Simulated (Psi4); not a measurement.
# CH2BCl2F (SMILES FB(Cl)CCl): B3LYP/6-31G(d) (Cartesian functions)

What is the vertical ionisation energy of CH2BCl2F at B3LYP/6-31G* (Cartesian functions)? 

The calculation is run with Psi4 1.11.

## (1) The structure to begin with

CH2BCl2F: 7 atoms, total charge 0, spin state singlet. As SMILES, `FB(Cl)CCl`. The coordinates come from a PBE0-D4/def2-TZVP relaxation. This is one conformer, not always the lowest.

Bond lengths: F1–B2 1.315 Å, B2–Cl3 1.747 Å, B2–C4 1.569 Å, C4–Cl5 1.795 Å, C4–H6 1.089 Å, C4–H7 1.087 Å. Angles: F1–B2–Cl3 118.1°, F1–B2–C4 120.1°, Cl3–B2–C4 121.8°, B2–C4–Cl5 103.6°, B2–C4–H6 113.2°, B2–C4–H7 114.4°, Cl5–C4–H6 107.3°, Cl5–C4–H7 107.4°, H6–C4–H7 110.3°.

## (2) Energy and forces at B3LYP/6-31G(d) (Cartesian functions)

File input.inp:

```
memory 2200 mb

molecule m {
  0 1
  F
  B 1 R2
  Cl 2 R3 1 A3
  C 2 R4 1 A4 3 D4
  Cl 4 R5 2 A5 1 D5
  H 4 R6 2 A6 1 D6
  H 4 R7 6 A7 2 D7

  R2 = 1.315006
  R3 = 1.74747
  A3 = 118.10323
  R4 = 1.568774
  A4 = 120.10324
  D4 = -178.83371
  R5 = 1.794636
  A5 = 103.5702
  D5 = 86.72214
  R6 = 1.089441
  A6 = 113.18603
  D6 = -29.16073
  R7 = 1.087379
  A7 = 110.28616
  D7 = 129.6187
  units angstrom
  symmetry c1
  no_reorient
  no_com
}

set {
  basis 6-31G*
  puream false
  e_convergence 1e-09
  d_convergence 1e-08
  scf_type pk
  dft_radial_points 99
  dft_spherical_points 590
}

energy_value, wavefunction = gradient("b3lyp", return_wfn=True)
oeprop(wavefunction, "MAYER_INDICES", "WIBERG_LOWDIN_INDICES", "LOWDIN_CHARGES", title="B3LYP")
```

The run is started by

```
psi4 -n 1 input.inp input.out
```

input.out:

```text
[...]
  Running in c1 symmetry.
[...]
  Nuclear repulsion =  251.699492855747650
[...]
  Multiplicity = 1
[...]
  Nalpha       = 28
  Nbeta        = 28
[...]
    Number of basis functions: 87
[...]
   @RKS iter   1: -1084.36994985110005   -1.82722e-01   6.14181e-03 DIIS/ADIIS
[...]
   @RKS iter  12: -1084.50053144339290   -9.09495e-13   1.32147e-09 DIIS
[...]
    Orbital Energies [Eh]
    ---------------------
    Doubly Occupied:
       1A   -101.556977     2A   -101.554553     3A    -24.734689
       4A    -10.246777     5A     -9.476176     6A     -9.471189
       7A     -7.237244     8A     -7.235464     9A     -7.232359
      10A     -7.230488    11A     -7.225248    12A     -7.224835
      13A     -6.872186    14A     -1.240030    15A     -0.874988
      16A     -0.852778    17A     -0.693985    18A     -0.572584
      19A     -0.504059    20A     -0.493288    21A     -0.480939
      22A     -0.452812    23A     -0.432025    24A     -0.387698
      25A     -0.355231    26A     -0.338654    27A     -0.312756
      28A     -0.304092
[...]
  @RKS Final Energy: -1084.50053144339290
   => Energetics <=
    Nuclear Repulsion Energy =            251.6994928557476499
    One-Electron Energy =               -1996.8273326434598403
    Two-Electron Energy =                 722.9160286631598638
    DFT Exchange-Correlation Energy =     -62.2887203188406318
    Empirical Dispersion Energy =           0.0000000000000000
    VV10 Nonlocal Energy =                  0.0000000000000000
    Total Energy =                      -1084.5005314433929016
[...]
 Multipole Moments:
 ------------------------------------------------------------------------------------
     Multipole            Electronic (a.u.)      Nuclear  (a.u.)        Total (a.u.)
 ------------------------------------------------------------------------------------
 L = 1.  Multiply by 2.5417464519 to convert [e a0] to [Debye]
 Dipole X            :         -0.7361060            1.3836114            0.6475054
 Dipole Y            :         -3.1799130            3.5111906            0.3312775
 Dipole Z            :         -2.2103623            2.3358347            0.1254725
 Magnitude           :                                                    0.7380728
[...]
  -Total Gradient:
     Atom            X                  Y                   Z
    ------   -----------------  -----------------  -----------------
       1        0.000006650424    -0.000138982928     0.005877108389
       2       -0.001895699035    -0.002536787216     0.000702351378
       3       -0.000154224089     0.007389361792    -0.003887346176
       4       -0.008141469816     0.001314022490     0.000001458515
       5        0.013378226760    -0.004280508248    -0.001571874501
       6       -0.001618087883    -0.001219895076     0.000470589440
       7       -0.001576830161    -0.000504535790    -0.001610270470
[...]
```

Wall time 14 s (1 thread of Intel Xeon 6975P-C (Granite Rapids), shared host); peak memory 1.1 GiB.

## (3) The doublet cation: a single-point energy at UB3LYP/6-31G(d) (Cartesian functions)

File run.py:

```python
import psi4

psi4.set_memory('2200 MB')
psi4.set_num_threads(1)
psi4.set_output_file('psi4.out', False)

mol = psi4.geometry("""
1 2
F
B 1 1.315006
Cl 2 1.74747 1 118.10323
C 2 1.568774 1 120.10324 3 -178.83371
Cl 4 1.794636 2 103.5702 1 86.72214
H 4 1.089441 2 113.18603 1 -29.16073
H 4 1.087379 6 110.28616 2 129.6187
symmetry c1
""")

psi4.set_options({
    'reference': 'uks',
    'puream': False,
    'e_convergence': 1e-09,
    'd_convergence': 1e-08,
    'scf_type': 'pk',
    'dft_radial_points': 99,
    'dft_spherical_points': 590,
    'maxiter': 100,
})

e_tot, wfn = psi4.energy('b3lyp/6-31G*', molecule=mol, return_wfn=True)
print('E =', round(e_tot, 9))
```

The run is started by

```
python run.py
```

psi4.out:

```text
[...]
  Running in c1 symmetry.
[...]
  Nuclear repulsion =  251.699492855747621
[...]
  Multiplicity = 2
[...]
  Nalpha       = 28
  Nbeta        = 27
[...]
    Number of basis functions: 87
[...]
   @UKS iter   1: -1083.95679198564949    2.30436e-01   6.16537e-03 DIIS/ADIIS
[...]
   @UKS iter  20: -1084.10267817557587   -1.81899e-12   4.47324e-09 DIIS
[...]
   @S^2 Observed:                7.532866450E-01
[...]
    Orbital Energies [Eh]
    ---------------------
    Alpha Occupied:
       1A   -101.853576     2A   -101.798685     3A    -24.941477
       4A    -10.500055     5A     -9.767165     6A     -9.715797
       7A     -7.531700     8A     -7.527645     9A     -7.517402
      10A     -7.477692    11A     -7.473350    12A     -7.469700
      13A     -7.108994    14A     -1.443233    15A     -1.149448
      16A     -1.087990    17A     -0.950268    18A     -0.781008
      19A     -0.733697    20A     -0.724594    21A     -0.701332
      22A     -0.680108    23A     -0.670728    24A     -0.627926
      25A     -0.586879    26A     -0.575416    27A     -0.570805
      28A     -0.565587
    Alpha Virtual:
[...]
  @UKS Final Energy: -1084.10267817557587
   => Energetics <=
    Nuclear Repulsion Energy =            251.6994928557476214
    One-Electron Energy =               -1983.1510209715224846
    Two-Electron Energy =                 709.3292376634203720
    DFT Exchange-Correlation Energy =     -61.9803877232212983
    Empirical Dispersion Energy =           0.0000000000000000
    VV10 Nonlocal Energy =                  0.0000000000000000
    Total Energy =                      -1084.1026781755758748
[...]
 Multipole Moments:
 ------------------------------------------------------------------------------------
     Multipole            Electronic (a.u.)      Nuclear  (a.u.)        Total (a.u.)
 ------------------------------------------------------------------------------------
 L = 1.  Multiply by 2.5417464519 to convert [e a0] to [Debye]
 Dipole X            :         -1.1002094            1.3836114            0.2834020
 Dipole Y            :         -2.4739877            3.5111906            1.0372029
 Dipole Z            :         -1.6225457            2.3358347            0.7132890
 Magnitude           :                                                    1.2903053
[...]
```

Standard output:

```text
E = -1084.102678176
```

It took 24 s on 1 thread of Intel Xeon 6975P-C (Granite Rapids), shared host; peak memory 1.1 GiB.

## (4) Summary of results

At B3LYP/6-31G* (Cartesian functions):

| quantity | value |
| --- | --- |
| singlet CH2BCl2F: total energy | -1084.50053 Eh |
| singlet CH2BCl2F: dipole moment | 1.88 D |
| singlet CH2BCl2F: HOMO energy | -8.27 eV |
| singlet CH2BCl2F: LUMO energy | -1.30 eV |
| singlet CH2BCl2F: HOMO–LUMO gap | 6.97 eV |
| singlet CH2BCl2F: largest force on an atom | 0.727 eV/Å |
| doublet cation: total energy | -1084.10268 Eh |
| doublet cation: HOMO energy (highest over α and β) | -14.82 eV |
| doublet cation: LUMO energy (lowest over α and β) | -13.30 eV |
| doublet cation: ⟨S²⟩ | 0.753 |
| vertical ionisation energy (to the doublet cation) | 10.826 eV |

What this shows: Removing an electron at fixed nuclei costs 10.83 eV (250 kcal/mol). The largest force (singlet CH2BCl2F) is 0.73 eV/Å: the shape isn't a stationary point for this species at this level. −ε(HOMO) before ionisation, 8.27 eV, is 2.55 eV below this ionisation energy.
